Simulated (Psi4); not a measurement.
# C3H9B (trimethylborane): a chain of runs, part 3 of 4

Psi4 1.11. Earlier steps stand in the parts before.

## Step 6: The doublet cation: a geometry optimisation at UBLYP/6-31G(d,p) (density fitting, Cartesian functions) (run 5)

The input, c3h9b.xyz:

```xyz
13
C3H9B
C     -0.868704     1.216861    -0.524747
B      0.004723    -0.001245    -0.005904
C      1.035169     0.211697     1.180870
C     -0.153245    -1.431572    -0.672815
H     -1.519110     1.005316    -1.388334
H     -0.221378     2.076719    -0.781243
H     -1.508454     1.588241     0.299477
H      0.904029    -0.556206     1.965599
H      1.016630     1.204856     1.657282
H      2.060967     0.044011     0.796538
H     -0.022186    -1.367663    -1.769368
H     -1.194707    -1.784285    -0.538415
H      0.519042    -2.215012    -0.288313
```

The input, run.py:

```python
import psi4

psi4.set_memory('1600 MB')
psi4.set_num_threads(1)
psi4.set_output_file('psi4.out', False)

with open('c3h9b.xyz') as f:
    atoms = ''.join(f.readlines()[2:])
molecule = psi4.geometry('1 2\n' + atoms + 'symmetry c1')

psi4.set_options({
    'basis': '6-31G**',
    'reference': 'uks',
})

E, wfn = psi4.optimize("blyp", molecule=molecule, return_wfn=True)
print('E =', round(E, 9))
molecule.save_xyz_file('final.xyz', False)
```

Command:

```sh
python run.py
```

psi4.out:

```text
Psi4 1.11 release

gradient() will perform analytic gradient computation.

   => Loading Basis Set <=

    Name: 6-31G**
    Role: ORBITAL
    Keyword: BASIS

         ---------------------------------------------------------
                                   SCF
                              UKS Reference
                        1 Threads,   1525 MiB Core
         ---------------------------------------------------------

  ==> Geometry <==

    Molecular point group: c1
    Full point group: C1

    Geometry (in Angstrom), charge = 1, multiplicity = 2:

       Center              X                  Y                   Z               Mass
    ------------   -----------------  -----------------  -----------------  -----------------
         C           -0.873086020308     1.217822649863    -0.519175540103    12.000000000000
         B            0.000340979692    -0.000283350137    -0.000332540103    11.009305360000
         C            1.030786979692     0.212658649863     1.186441459897    12.000000000000
         C           -0.157627020308    -1.430610350137    -0.667243540103    12.000000000000
         H           -1.523492020308     1.006277649863    -1.382762540103     1.007825032230
         H           -0.225760020308     2.077680649863    -0.775671540103     1.007825032230
         H           -1.512836020308     1.589202649863     0.305048459897     1.007825032230
         H            0.899646979692    -0.555244350137     1.971170459897     1.007825032230
         H            1.012247979692     1.205817649863     1.662853459897     1.007825032230
         H            2.056584979692     0.044972649863     0.802109459897     1.007825032230
         H           -0.026568020308    -1.366701350137    -1.763796540103     1.007825032230
         H           -1.199089020308    -1.783323350137    -0.532843540103     1.007825032230
         H            0.514659979692    -2.214050350137    -0.282741540103     1.007825032230

  Running in c1 symmetry.

  Rotational constants: A =      0.23935  B =      0.23915  C =      0.12804 [cm^-1]
  Rotational constants: A =   7175.46586  B =   7169.49442  C =   3838.46615 [MHz]
  Nuclear repulsion =  111.597843246806576

  Charge       = 1
  Multiplicity = 2
  Electrons    = 31
  Nalpha       = 16
  Nbeta        = 15

  ==> Algorithm <==

  SCF Algorithm Type is DF.
  DIIS enabled.
  MOM disabled.
  Fractional occupation disabled.
  Guess Type is SAD.
  Energy threshold   = 1.00e-08
  Density threshold  = 1.00e-08
  Integral threshold = 1.00e-12

  ==> Primary Basis <==

  Basis Set: 6-31G**
    Blend: 6-31G**
    Number of shells: 51
    Number of basis functions: 105
    Number of Cartesian functions: 105
    Spherical Harmonics?: false
    Max angular momentum: 2

  ==> DFT Potential <==

   => LibXC <=

    Version 7.1.2

   => Composite Functional: BLYP <=

    BLYP GGA Exchange-Correlation Functional

    Deriv               =              1
    GGA                 =           TRUE
    Meta                =          FALSE

    Exchange Hybrid     =          FALSE
    MP2 Hybrid          =          FALSE

   => Exchange Functionals <=

    1.0000     XC_GGA_X_B88

   => Correlation Functionals <=

    1.0000     XC_GGA_C_LYP

   => LibXC Density Thresholds  <==

    XC_GGA_C_LYP:  1.00E-14
    XC_GGA_X_B88:  1.00E-15

   => Molecular Quadrature <=

    Radial Scheme          =       TREUTLER
    Pruning Scheme         =           NONE
    Nuclear Scheme         =       TREUTLER

    Blocking Scheme        =         OCTREE
    BS radius alpha        =              1
    Pruning alpha          =              1
    Radial Points          =             75
    Spherical Points       =            302
    Total Points           =         277823
    Total Blocks           =           2105
    Max Points             =            256
    Max Functions          =            105
    Weights Tolerance      =       1.00E-15

   => Loading Basis Set <=

    Name: (6-31G** AUX)
    Role: JKFIT
    Keyword: DF_BASIS_SCF

  ==> Integral Setup <==

  DFHelper Memory: AOs need 0.049 GiB; user supplied 0.482 GiB.
  SCF_SUBTYPE=INCORE selected. In-core MEM_DF algorithm will be used.
  Using in-core AOs.

  ==> MemDFJK: Density-Fitted J/K Matrices <==

    J tasked:                   Yes
    K tasked:                    No
    wK tasked:                   No
    Memory [MiB]:               493
    Algorithm:                 Core
    Schwarz Cutoff:           1E-12
    Mask sparsity (%):       2.2132
    Fitting Condition:        1E-10

   => Auxiliary Basis Set <=

  Basis Set: (6-31G** AUX)
    Blend: CC-PVDZ-JKFIT
    Number of shells: 177
    Number of basis functions: 549
    Number of Cartesian functions: 549
    Spherical Harmonics?: false
    Max angular momentum: 3

  Cached 100.0% of DFT collocation blocks in 0.636 [GiB].

  Minimum eigenvalue in the overlap matrix is 5.7338334277E-03.
  Reciprocal condition number of the overlap matrix is 8.1628053784E-04.
    Using symmetric orthogonalization.

  ==> Pre-Iterations <==

  SCF Guess: Superposition of Atomic Densities via on-the-fly atomic UHF (no occupation information).

   -------------------------
    Irrep   Nso     Nmo
   -------------------------
     A        105     105
   -------------------------
    Total     105     105
   -------------------------

  ==> Iterations <==

                           Total Energy        Delta E     RMS |[F,P]|

   @DF-UKS iter SAD:  -143.64908820768616   -1.43649e+02   0.00000e+00
   @DF-UKS iter   1:  -143.68549957703993   -3.64114e-02   9.01305e-03 DIIS/ADIIS
   @DF-UKS iter   2:  -143.30042888032659    3.85071e-01   1.11917e-02 DIIS/ADIIS
   @DF-UKS iter   3:  -144.10154274731335   -8.01114e-01   2.29001e-03 DIIS/ADIIS
   @DF-UKS iter   4:  -144.08562463844575    1.59181e-02   2.74975e-03 DIIS/ADIIS
   @DF-UKS iter   5:  -144.13183872669740   -4.62141e-02   1.04920e-03 DIIS/ADIIS
   @DF-UKS iter   6:  -144.12060292555603    1.12358e-02   1.65208e-03 DIIS/ADIIS
   @DF-UKS iter   7:  -144.13261819443173   -1.20153e-02   9.85787e-04 DIIS/ADIIS
   @DF-UKS iter   8:  -144.13355521783990   -9.37023e-04   9.20874e-04 DIIS/ADIIS
   @DF-UKS iter   9:  -144.13343012388049    1.25094e-04   9.30212e-04 DIIS/ADIIS
[... 81 lines of further cycles ...]
   @DF-UKS iter  91:  -144.12860857294527   -5.73539e-04   1.23787e-03 DIIS/ADIIS
   @DF-UKS iter  92:  -144.12851349965578    9.50733e-05   1.23934e-03 DIIS/ADIIS
   @DF-UKS iter  93:  -144.12789403555976    6.19464e-04   1.28051e-03 DIIS/ADIIS
   @DF-UKS iter  94:  -144.12734736938276    5.46666e-04   1.31319e-03 DIIS/ADIIS
   @DF-UKS iter  95:  -144.13134954694800   -4.00218e-03   1.06731e-03 DIIS/ADIIS
   @DF-UKS iter  96:  -144.13274574202143   -1.39620e-03   9.76842e-04 DIIS/ADIIS
   @DF-UKS iter  97:  -144.13300079911107   -2.55057e-04   9.74356e-04 DIIS/ADIIS
   @DF-UKS iter  98:  -144.13264930299178    3.51496e-04   1.00201e-03 DIIS/ADIIS
   @DF-UKS iter  99:  -144.13362999359819   -9.80691e-04   9.34077e-04 DIIS/ADIIS
   @DF-UKS iter 100:  -144.13469173063459   -1.06174e-03   8.48038e-04 DIIS/ADIIS

PsiException: Could not converge SCF iterations in 100 iterations.

  Failed to converge.
```

Standard output:

```text
psi4.driver.p4util.exceptions.SCFConvergenceError: Could not converge SCF iterations in 100 iterations.
```

It took 2.2 min on 1 thread of Intel Xeon Platinum 8175M at 2.50GHz (Skylake/Cascade Lake), shared host; peak memory 0.96 GiB.

The run stopped without converging.

## Step 7: The doublet cation: a geometry optimisation at UBLYP/6-31G(d,p) (density fitting, Cartesian functions) (run 6)

c3h9b.xyz is that of step 6.

Changes to run.py since step 6:

```diff
@@ -13,2 +13,6 @@
     'reference': 'uks',
+    'level_shift': 0.3,
+    'level_shift_cutoff': 1e-09,
+    'd_convergence': 1e-06,
+    'maxiter': 150,
 })
```

Command:

```sh
python run.py
```

psi4.out:

```text
Psi4 1.11 release

gradient() will perform analytic gradient computation.

   => Loading Basis Set <=

    Name: 6-31G**
    Role: ORBITAL
    Keyword: BASIS

         ---------------------------------------------------------
                                   SCF
                              UKS Reference
                        1 Threads,   1525 MiB Core
         ---------------------------------------------------------

  ==> Geometry <==

    Molecular point group: c1
    Full point group: C1

    Geometry (in Angstrom), charge = 1, multiplicity = 2:

       Center              X                  Y                   Z               Mass
    ------------   -----------------  -----------------  -----------------  -----------------
         C           -0.873086020308     1.217822649863    -0.519175540103    12.000000000000
         B            0.000340979692    -0.000283350137    -0.000332540103    11.009305360000
         C            1.030786979692     0.212658649863     1.186441459897    12.000000000000
         C           -0.157627020308    -1.430610350137    -0.667243540103    12.000000000000
         H           -1.523492020308     1.006277649863    -1.382762540103     1.007825032230
         H           -0.225760020308     2.077680649863    -0.775671540103     1.007825032230
         H           -1.512836020308     1.589202649863     0.305048459897     1.007825032230
         H            0.899646979692    -0.555244350137     1.971170459897     1.007825032230
         H            1.012247979692     1.205817649863     1.662853459897     1.007825032230
         H            2.056584979692     0.044972649863     0.802109459897     1.007825032230
         H           -0.026568020308    -1.366701350137    -1.763796540103     1.007825032230
         H           -1.199089020308    -1.783323350137    -0.532843540103     1.007825032230
         H            0.514659979692    -2.214050350137    -0.282741540103     1.007825032230

  Running in c1 symmetry.

  Rotational constants: A =      0.23935  B =      0.23915  C =      0.12804 [cm^-1]
  Rotational constants: A =   7175.46586  B =   7169.49442  C =   3838.46615 [MHz]
  Nuclear repulsion =  111.597843246806576

  Charge       = 1
  Multiplicity = 2
  Electrons    = 31
  Nalpha       = 16
  Nbeta        = 15

  ==> Algorithm <==

  SCF Algorithm Type is DF.
  DIIS enabled.
  MOM disabled.
  Fractional occupation disabled.
  Guess Type is SAD.
  Energy threshold   = 1.00e-08
  Density threshold  = 1.00e-06
  Integral threshold = 1.00e-12

  ==> Primary Basis <==

  Basis Set: 6-31G**
    Blend: 6-31G**
    Number of shells: 51
    Number of basis functions: 105
    Number of Cartesian functions: 105
    Spherical Harmonics?: false
    Max angular momentum: 2

  ==> DFT Potential <==

   => LibXC <=

    Version 7.1.2

   => Composite Functional: BLYP <=

    BLYP GGA Exchange-Correlation Functional

    Deriv               =              1
    GGA                 =           TRUE
    Meta                =          FALSE

    Exchange Hybrid     =          FALSE
    MP2 Hybrid          =          FALSE

   => Exchange Functionals <=

    1.0000     XC_GGA_X_B88

   => Correlation Functionals <=

    1.0000     XC_GGA_C_LYP

   => LibXC Density Thresholds  <==

    XC_GGA_C_LYP:  1.00E-14
    XC_GGA_X_B88:  1.00E-15

   => Molecular Quadrature <=

    Radial Scheme          =       TREUTLER
    Pruning Scheme         =           NONE
    Nuclear Scheme         =       TREUTLER

    Blocking Scheme        =         OCTREE
    BS radius alpha        =              1
    Pruning alpha          =              1
    Radial Points          =             75
    Spherical Points       =            302
    Total Points           =         277823
    Total Blocks           =           2105
    Max Points             =            256
    Max Functions          =            105
    Weights Tolerance      =       1.00E-15

   => Loading Basis Set <=

    Name: (6-31G** AUX)
    Role: JKFIT
    Keyword: DF_BASIS_SCF

  ==> Integral Setup <==

  DFHelper Memory: AOs need 0.049 GiB; user supplied 0.482 GiB.
  SCF_SUBTYPE=INCORE selected. In-core MEM_DF algorithm will be used.
  Using in-core AOs.

  ==> MemDFJK: Density-Fitted J/K Matrices <==

    J tasked:                   Yes
    K tasked:                    No
    wK tasked:                   No
    Memory [MiB]:               493
    Algorithm:                 Core
    Schwarz Cutoff:           1E-12
    Mask sparsity (%):       2.2132
    Fitting Condition:        1E-10

   => Auxiliary Basis Set <=

  Basis Set: (6-31G** AUX)
    Blend: CC-PVDZ-JKFIT
    Number of shells: 177
    Number of basis functions: 549
    Number of Cartesian functions: 549
    Spherical Harmonics?: false
    Max angular momentum: 3

  Cached 100.0% of DFT collocation blocks in 0.636 [GiB].

  Minimum eigenvalue in the overlap matrix is 5.7338334277E-03.
  Reciprocal condition number of the overlap matrix is 8.1628053784E-04.
    Using symmetric orthogonalization.

  ==> Pre-Iterations <==

  SCF Guess: Superposition of Atomic Densities via on-the-fly atomic UHF (no occupation information).

   -------------------------
    Irrep   Nso     Nmo
   -------------------------
     A        105     105
   -------------------------
    Total     105     105
   -------------------------

  ==> Iterations <==

                           Total Energy        Delta E     RMS |[F,P]|

   @DF-UKS iter SAD:  -143.64908820768616   -1.43649e+02   0.00000e+00
   @DF-UKS iter   1:  -143.68549957703993   -3.64114e-02   9.01305e-03 ADIIS/DIIS/SHIFT
   @DF-UKS iter   2:  -143.94367014742139   -2.58171e-01   6.03478e-03 ADIIS/DIIS/SHIFT
   @DF-UKS iter   3:  -144.12333677254765   -1.79667e-01   1.63390e-03 ADIIS/DIIS/SHIFT
   @DF-UKS iter   4:  -144.13849894055699   -1.51622e-02   3.98891e-04 ADIIS/DIIS/SHIFT
   @DF-UKS iter   5:  -144.13951890473146   -1.01996e-03   1.17996e-04 ADIIS/DIIS/SHIFT
   @DF-UKS iter   6:  -144.13963974430817   -1.20840e-04   3.28136e-05 DIIS/SHIFT
   @DF-UKS iter   7:  -144.13966561950511   -2.58752e-05   1.87246e-05 DIIS/SHIFT
   @DF-UKS iter   8:  -144.13968017364454   -1.45541e-05   1.41946e-05 DIIS/SHIFT
   @DF-UKS iter   9:  -144.13969022157667   -1.00479e-05   1.20649e-05 DIIS/SHIFT
[... 131 lines of further cycles ...]
   @DF-UKS iter 141:  -144.13990257093215    4.40475e-06   3.02744e-05 DIIS/SHIFT
   @DF-UKS iter 142:  -144.13990151525340    1.05568e-06   3.41872e-05 DIIS/SHIFT
   @DF-UKS iter 143:  -144.13990843262985   -6.91738e-06   1.41060e-05 DIIS/SHIFT
   @DF-UKS iter 144:  -144.13990339897785    5.03365e-06   3.36952e-05 DIIS/SHIFT
   @DF-UKS iter 145:  -144.13990538071550   -1.98174e-06   2.99615e-05 DIIS/SHIFT
   @DF-UKS iter 146:  -144.13990701772346   -1.63701e-06   2.73262e-05 DIIS/SHIFT
   @DF-UKS iter 147:  -144.13990826299693   -1.24527e-06   2.57703e-05 DIIS/SHIFT
   @DF-UKS iter 148:  -144.13990852001260   -2.57016e-07   2.71436e-05 DIIS/SHIFT
   @DF-UKS iter 149:  -144.13990904100390   -5.20991e-07   2.77128e-05 DIIS/SHIFT
   @DF-UKS iter 150:  -144.13991322114305   -4.18014e-06   1.54901e-05 DIIS/SHIFT

PsiException: Could not converge SCF iterations in 150 iterations.

  Failed to converge.
```

On the terminal:

```text
psi4.driver.p4util.exceptions.SCFConvergenceError: Could not converge SCF iterations in 150 iterations.
```

Run time: 3.3 min. Hardware: 1 thread of Intel Xeon Platinum 8175M at 2.50GHz (Skylake/Cascade Lake), shared host; peak memory 0.96 GiB.

No converged result was reached.

(Part 3 of 4 ends here.)
